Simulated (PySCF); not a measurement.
# C5H12Si2: runs on many settings, part 2 of 2

PySCF 2.14.0. Atoms count from 0. Earlier steps stand in the parts before.

## (6) Indirect couplings: PBE0/pcSseg-1

What the job is given:

```
{"job": {"kind": "j", "xc": "PBE0", "basis": "pcSseg-1", "scf": {"guess": "vsap", "conv": 1e-06}}, "charge": 0, "multiplicity": 1}
C      0.436665     2.795919    -0.970633
C      0.517173     1.623648    -0.737172
C      0.631216     0.225512    -0.393032
Si     2.274752     0.011149     0.580173
C     -0.631127    -0.238807     0.355370
C     -0.468884    -1.656673     0.895015
Si    -2.170399    -0.129047    -0.774995
H      0.354295     3.815980    -1.200844
H      0.715184    -0.343693    -1.327628
H      2.090329     0.499674     1.947565
H      2.667501    -1.400443     0.591529
H      3.310749     0.789407    -0.098639
H     -0.771081     0.432982     1.210307
H     -0.228662    -2.348440     0.089187
H      0.327278    -1.709161     1.637746
H     -1.389986    -1.995139     1.366889
H     -2.348370     1.230654    -1.275349
H     -1.979547    -1.053316    -1.897792
H     -3.346890    -0.540956    -0.005158
```

With the program's defaults for keys left out, this is: PBE0/pcSseg-1 indirect spin-spin coupling, non-relativistic, gas phase.

The program printed:

```text
final grid: 144360 points
cycle   1  E = -762.2926307190  dE =  1.163e+01  |g| = 5.522e+00  |ddm| = 5.353e+01
cycle   2  E = -716.6119223639  dE =  4.568e+01  |g| = 1.369e+01  |ddm| = 5.458e+01
cycle   3  E = -760.6441457030  dE = -4.403e+01  |g| = 6.897e+00  |ddm| = 1.377e+01
cycle   4  E = -775.0587979274  dE = -1.441e+01  |g| = 1.874e+00  |ddm| = 1.021e+01
cycle   5  E = -775.7031127635  dE = -6.443e-01  |g| = 1.104e+00  |ddm| = 3.201e+00
cycle   6  E = -776.0638529202  dE = -3.607e-01  |g| = 4.069e-01  |ddm| = 1.703e+00
cycle   7  E = -776.0947068218  dE = -3.085e-02  |g| = 2.426e-01  |ddm| = 6.509e-01
cycle   8  E = -776.1089900920  dE = -1.428e-02  |g| = 5.551e-02  |ddm| = 2.811e-01
cycle   9  E = -776.1097426238  dE = -7.525e-04  |g| = 1.079e-02  |ddm| = 4.677e-02
cycle  10  E = -776.1097690128  dE = -2.639e-05  |g| = 3.022e-03  |ddm| = 1.187e-02
cycle  11  E = -776.1097712091  dE = -2.196e-06  |g| = 4.991e-04  |ddm| = 3.772e-03
cycle  12  E = -776.1097712774  dE = -6.828e-08  |g| = 1.145e-04  |ddm| = 8.112e-04
converged SCF energy = -776.1097712774

Indirect spin-spin couplings (Hz)
  i      j    bonds     total        FC       PSO       DSO        SD
  0 C    1 C    1    194.499   186.933     7.434     0.133         -
  0 C    2 C    2      6.352     6.776    -0.315    -0.109         -
  0 C    3 Si   3     -6.585    -6.519     0.192     0.032    -0.289
  0 C    4 C    3      4.600     4.664    -0.029    -0.035         -
  0 C    5 C    4      0.642     0.612     0.094    -0.065         -
  0 C    6 Si   4      0.169     0.128     0.016     0.012     0.013
  0 C    7 H    1    229.372   229.893    -1.021     0.499         -
  0 C    8 H    3      7.123     6.877     0.618    -0.372         -
  0 C    9 H    4     -0.317    -0.241     0.033    -0.108         -
  0 C   10 H    4      1.520     1.642     0.227    -0.348         -
  0 C   11 H    4     -0.162    -0.072    -0.090    -0.000         -
  0 C   12 H    4     -0.279    -0.195    -0.049    -0.035         -
  0 C   15 H    5      0.505     0.521     0.236    -0.252         -
  0 C   16 H    5      0.666     0.732    -0.275     0.209         -
  0 C   18 H    5     -0.151    -0.013     0.087    -0.226         -
  1 C    2 C    1     81.149    82.829    -1.970     0.290         -
  1 C    3 Si   2      7.493     7.337    -0.058    -0.031     0.245
  1 C    4 C    2     -5.027    -5.007    -0.103     0.083         -
  1 C    5 C    3      6.800     6.800     0.044    -0.044         -
  1 C    6 Si   3     -2.509    -2.549     0.051    -0.032     0.021
  1 C    7 H    2     33.666    29.100     5.706    -1.141         -
  1 C    8 H    2    -13.977   -13.926    -0.149     0.098         -
  1 C    9 H    3      0.209     0.199    -0.010     0.019         -
  1 C   10 H    3      4.363     4.518     0.183    -0.338         -
  1 C   11 H    3      1.831     1.724    -0.087     0.193         -
  1 C   12 H    3      2.701     2.547    -0.141     0.295         -
  1 C   13 H    4     -0.241    -0.254     0.189    -0.176         -
  1 C   14 H    4     -0.435    -0.430     0.159    -0.165         -
  1 C   15 H    4      1.535     1.548     0.241    -0.254         -
  1 C   18 H    4      0.324     0.450     0.115    -0.240         -
  2 C    3 Si   1    -62.992   -62.514     1.289    -0.115    -1.652
  2 C    4 C    1     46.875    46.727    -0.156     0.305         -
  2 C    5 C    2      0.725     0.855    -0.184     0.055         -
  2 C    6 Si   2      1.533     1.269     0.181    -0.026     0.108
  2 C    7 H    3      3.783     3.723     0.483    -0.423         -
  2 C    8 H    1    154.316   151.917     1.158     1.242         -
  2 C    9 H    2      0.921     1.032    -0.036    -0.075         -
  2 C   10 H    2      2.031     2.172    -0.067    -0.074         -
  2 C   11 H    2      2.392     2.520    -0.051    -0.077         -
  2 C   12 H    2     -4.077    -4.289     0.054     0.159         -
  2 C   13 H    3      2.389     2.276    -0.099     0.212         -
  2 C   14 H    3      1.874     1.816    -0.085     0.143         -
  2 C   15 H    3     12.107    12.140     0.288    -0.321         -
  2 C   16 H    3      0.547     0.529    -0.038     0.056         -
  2 C   17 H    3      1.079     1.037    -0.052     0.094         -
  2 C   18 H    3      4.520     4.697     0.150    -0.328         -
  3 Si   4 C    2      3.064     2.792     0.226    -0.019     0.065
  3 Si   5 C    3     -4.172    -4.167     0.014    -0.018    -0.001
  3 Si   6 Si   3      7.681     7.497     0.067    -0.026     0.144
  3 Si   7 H    4      3.571     3.418    -0.065     0.173     0.045
  3 Si   8 H    2      8.016     8.022     0.112     0.032    -0.149
  3 Si   9 H    1   -199.136  -199.320     0.755    -0.220    -0.351
  3 Si  10 H    1   -187.021  -187.164     0.694    -0.213    -0.338
  3 Si  11 H    1   -203.592  -203.815     0.796    -0.204    -0.368
  3 Si  12 H    3     -2.034    -2.054     0.025    -0.037     0.031
  3 Si  16 H    4      0.836     0.857    -0.117     0.134    -0.039
  3 Si  17 H    4      0.394     0.410    -0.094     0.104    -0.026
  3 Si  18 H    4     -2.030    -2.065    -0.119     0.167    -0.013
  4 C    5 C    1     44.896    44.940    -0.280     0.236         -
  4 C    6 Si   1    -68.257   -68.241     1.795    -0.111    -1.700
  4 C    7 H    4     -2.472    -2.424     0.168    -0.216         -
  4 C    8 H    2     -4.894    -5.155     0.125     0.136         -
  4 C    9 H    3      1.655     1.599    -0.069     0.124         -
  4 C   10 H    3     -0.379    -0.361     0.023    -0.040         -
  4 C   11 H    3      3.096     3.264     0.146    -0.314         -
  4 C   12 H    1    146.336   144.110     1.027     1.199         -
  4 C   13 H    2     -3.559    -3.710     0.146     0.004         -
  4 C   14 H    2     -3.695    -3.800     0.119    -0.014         -
  4 C   15 H    2     -2.089    -2.217     0.147    -0.018         -
  4 C   16 H    2      1.394     1.562    -0.065    -0.102         -
  4 C   17 H    2      1.314     1.447    -0.057    -0.076         -
  4 C   18 H    2      2.995     3.149    -0.068    -0.087         -
  5 C    6 Si   2      0.112    -0.125     0.162    -0.006     0.082
  5 C    8 H    3      0.620     0.562    -0.012     0.070         -
  5 C    9 H    4      0.211     0.189    -0.026     0.048         -
  5 C   10 H    4      0.900     0.819    -0.109     0.190         -
  5 C   11 H    4      1.751     1.913     0.152    -0.314         -
  5 C   12 H    2     -5.180    -5.250     0.098    -0.028         -
  5 C   13 H    1    139.404   137.345     1.284     0.775         -
  5 C   14 H    1    139.650   137.587     1.278     0.785         -
  5 C   15 H    1    138.404   136.383     1.289     0.732         -
  5 C   16 H    3      5.294     5.507     0.179    -0.392         -
  5 C   17 H    3      1.045     1.040    -0.016     0.021         -
  5 C   18 H    3      0.831     0.826    -0.016     0.021         -
  6 Si   8 H    3     -3.541    -3.566     0.085    -0.104     0.044
  6 Si   9 H    4      0.319     0.355    -0.111     0.123    -0.049
  6 Si  11 H    4     -0.802    -0.845    -0.112     0.161    -0.006
  6 Si  12 H    2      5.726     5.649     0.191     0.044    -0.157
  6 Si  13 H    3     -1.729    -1.833     0.066    -0.010     0.048
  6 Si  14 H    3    -13.512   -13.496    -0.238     0.267    -0.044
  6 Si  15 H    3     -2.216    -2.319     0.099    -0.050     0.054
  6 Si  16 H    1   -200.886  -201.021     0.746    -0.223    -0.388
  6 Si  17 H    1   -187.493  -187.599     0.639    -0.223    -0.309
  6 Si  18 H    1   -187.247  -187.363     0.637    -0.205    -0.315
  7 H    8 H    4     -3.846    -3.694     1.279    -1.430         -
  7 H   10 H    5     -1.168    -0.727     0.749    -1.191         -
  7 H   13 H    6     -0.171     0.014     0.750    -0.935         -
  7 H   14 H    6     -0.186    -0.002     0.690    -0.874         -
  7 H   15 H    6     -0.221    -0.035     0.701    -0.886         -
  7 H   17 H    6     -0.258    -0.006     0.504    -0.756         -
  7 H   18 H    6     -0.297     0.032     0.481    -0.810         -
  8 H    9 H    3      4.719     5.595     1.289    -2.165         -
  8 H   10 H    3      1.422     1.384    -0.184     0.221         -
  8 H   11 H    3     -0.106     0.069     0.190    -0.365         -
  8 H   12 H    3     10.009    10.129     2.226    -2.347         -
  8 H   13 H    4      0.358    -0.090    -1.163     1.611         -
  8 H   15 H    4     -0.560    -0.444     1.162    -1.277         -
  8 H   16 H    4     -0.353    -0.278     0.025    -0.099         -
  8 H   17 H    4      0.374    -0.145    -1.055     1.574         -
  8 H   18 H    4     -0.419     0.286     0.699    -1.404         -
  9 H   10 H    2     -0.179     1.069     0.787    -2.034         -
  9 H   11 H    2     -1.800    -0.555     0.801    -2.046         -
  9 H   12 H    4      0.499     0.025    -0.917     1.390         -
  9 H   14 H    5      0.234    -0.166    -1.056     1.456         -
  9 H   18 H    5     -0.247    -0.070     0.374    -0.552         -
 10 H   11 H    2     -0.391     0.809     0.780    -1.980         -
 10 H   12 H    4     -0.395    -0.064     0.528    -0.859         -
 10 H   13 H    5      0.422     0.022    -0.647     1.047         -
 10 H   14 H    5      0.726     0.119    -1.296     1.903         -
 10 H   15 H    5      0.442     0.443     0.717    -0.719         -
 10 H   16 H    5     -0.339    -0.016     0.543    -0.866         -
 10 H   18 H    5     -0.373    -0.124     0.463    -0.712         -
 11 H   12 H    4     -0.673    -0.143     0.598    -1.128         -
 11 H   13 H    5     -0.572    -0.072     0.496    -0.996         -
 11 H   14 H    5     -0.962    -0.112     0.475    -1.326         -
 11 H   15 H    5     -0.442     0.038     0.890    -1.369         -
 11 H   16 H    5     -0.187    -0.015     0.426    -0.598         -
 11 H   17 H    5     -0.247    -0.037     0.392    -0.602         -
 11 H   18 H    5      0.177     0.576     0.561    -0.960         -
 12 H   13 H    3     11.844    12.059     2.295    -2.510         -
 12 H   14 H    3      4.220     4.005    -0.001     0.216         -
 12 H   15 H    3      1.700     1.570     0.321    -0.190         -
 12 H   16 H    3      0.255     0.379     0.028    -0.152         -
 12 H   17 H    3      4.851     5.746     1.307    -2.202         -
 12 H   18 H    3      0.365     0.454     0.019    -0.108         -
 13 H   14 H    2    -12.817   -12.963     2.293    -2.147         -
 13 H   15 H    2    -13.724   -13.812     2.360    -2.272         -
 13 H   16 H    4     -0.710    -0.012     0.757    -1.455         -
 13 H   17 H    4      0.282    -0.096    -0.784     1.162         -
 13 H   18 H    4     -0.326    -0.142     0.323    -0.507         -
 14 H   15 H    2    -14.004   -14.098     2.346    -2.253         -
 14 H   16 H    4      3.087     3.536     1.000    -1.449         -
 14 H   17 H    4     -0.675    -0.476     0.969    -1.168         -
 14 H   18 H    4     -0.560    -0.402     0.856    -1.014         -
 15 H   17 H    4     -0.295    -0.150     0.139    -0.285         -
 15 H   18 H    4      0.375    -0.052    -0.913     1.340         -
 16 H   17 H    2     -1.369    -0.151     0.753    -1.971         -
 16 H   18 H    2     -1.016     0.238     0.802    -2.056         -
 17 H   18 H    2     -2.034    -0.836     0.778    -1.976         -
```

It took 100 s on 1 thread of Arm Neoverse N1, shared host; peak memory 0.94 GiB.

The basis is not made for couplings: without tight functions at the nuclei these values are rough.

Couplings of 1 Hz or more, nine at most for each number of bonds, with means over like pairs (isotopes 13C, 1H, 29Si):

```csv
pair,bonds,J (Hz),Fermi contact (Hz),dihedral (°)
C0–H7,1,229.4,229.9,–
Si3–H9,1,-196.6,-196.8,–
C0–C1,1,194.5,186.9,–
Si6–H16,1,-191.9,-192.0,–
C2–H8,1,154.3,151.9,–
C4–H12,1,146.3,144.1,–
C5–H13,1,139.2,137.1,–
C1–C2,1,81.1,82.8,–
C4–Si6,1,-68.3,-68.2,–
C1–H7,2,33.7,29.1,–
C1–H8,2,-14.0,-13.9,–
H13–H14,2,-13.5,-13.6,–
Si3–H8,2,8.0,8.0,–
C1–Si3,2,7.5,7.3,–
C0–C2,2,6.4,6.8,–
Si6–H12,2,5.7,5.6,–
C5–H12,2,-5.2,-5.2,–
C1–C4,2,-5.0,-5.0,–
H8–H12,3,10.0,10.1,-172
Si3–Si6,3,7.7,7.5,-175
C0–H8,3,7.1,6.9,–
C1–C5,3,6.8,6.8,-172
C0–Si3,3,-6.6,-6.5,–
H12–H13,3,5.9,5.9,–
Si6–H13,3,-5.8,-5.9,–
C2–H13,3,5.5,5.4,–
C0–C4,3,4.6,4.7,–
H7–H8,4,-3.8,-3.7,–
Si3–H7,4,3.6,3.4,–
C4–H7,4,-2.5,-2.4,–
```

The spin-dipole term was solved for some atoms only; pairs without it lack that part.

Joined with the shifts from before (PBE0/pcSseg-1, unscaled), the couplings predict the line list below for 500 MHz.

¹H NMR δ 4.07 (d, J = 2.0 Hz, 3H), 3.97 (d, J = 1.8 Hz, 3H), 1.76 (ddq, J = 10.0, 3.8, 2.0 Hz, 1H), 1.72 (d, J = 3.8 Hz, 1H), 1.25 (dqq, J = 10.0, 5.9, 1.8 Hz, 1H), 1.19 (d, J = 5.9 Hz, 3H).

## (7) Run by run: NMR shifts

Shifts (ppm) of some atoms, chosen among heavy atoms and hydrogens apart, with basis size and wall time:

```csv
run,C1,C0,C2,H7,H12,Si6,Si3,functions,time
PBE0/pcSseg-1,91.8,78.6,18.9,1.72,1.25,-61.9,-61.9,193,48 s
PBE0/def2-SVP,83.7,72.3,17.0,1.43,1.16,-69.0,-69.6,166,33 s
PBE0/cc-pVDZ,85.1,72.8,21.3,1.47,1.45,-56.7,-56.5,166,56 s
```

## (8) Results

This closing draws on all 2 parts.

```
                                                              quantity                                   value
                                ¹³C shifts against TMS (PBE0/pcSseg-1)        91.8, 78.6, 23.9, 20.1, 18.9 ppm
¹H shifts against TMS (PBE0/pcSseg-1, means over atoms taken as alike)  4.07, 3.97, 1.76, 1.72, 1.25, 1.19 ppm
                               ²⁹Si shifts against TMS (PBE0/pcSseg-1)                        -61.9, -61.9 ppm
                                       lowest singlet (PBE0/def2-SVPD)             6.37 eV (195 nm), f = 0.002
                              brightest single state of those computed             state 5, 7.08 eV, f = 0.076
                                                        lowest triplet                                 5.28 eV
                         largest coupling of the table (PBE0/pcSseg-1)                 ¹J(C,H) C0–H7, 229.4 Hz
                                             range of the shift of Si3                      -69.6 to -56.5 ppm
```

**Reading.** Single values in the summary come from the first run of each kind that ended normally (PBE0/pcSseg-1; PBE0/def2-SVPD; PBE0/pcSseg-1), which need not be the best level. At PBE0/pcSseg-1: Shielding is most anisotropic at C1 (span 307 ppm, paramagnetic term -167 ppm). The first singlet state (HOMO→LUMO 0.52, HOMO→LUMO+3 0.25) lies at 6.37 eV and is weak; of the 6 states computed, the strongest absorption comes from state 5 at 7.08 eV. The lowest triplet lies 1.09 eV below the lowest singlet (triplets in Tamm-Dancoff, singlets in full TDDFT). Of the pairs tabulated at PBE0/pcSseg-1, C0–H7 couples most strongly (229.4 Hz; Fermi contact 229.9 Hz). Couplings across rotatable bonds belong to this one conformer; where others are populated, the observed values are averages. In ppm, Si3 moves most: its shift spreads over 13.1 ppm, from -69.6 (PBE0/def2-SVP) to -56.5 (PBE0/cc-pVDZ). Most of that comes from the computed reference, not from the atom's own shielding. Couplings from bases without tight functions are rough.
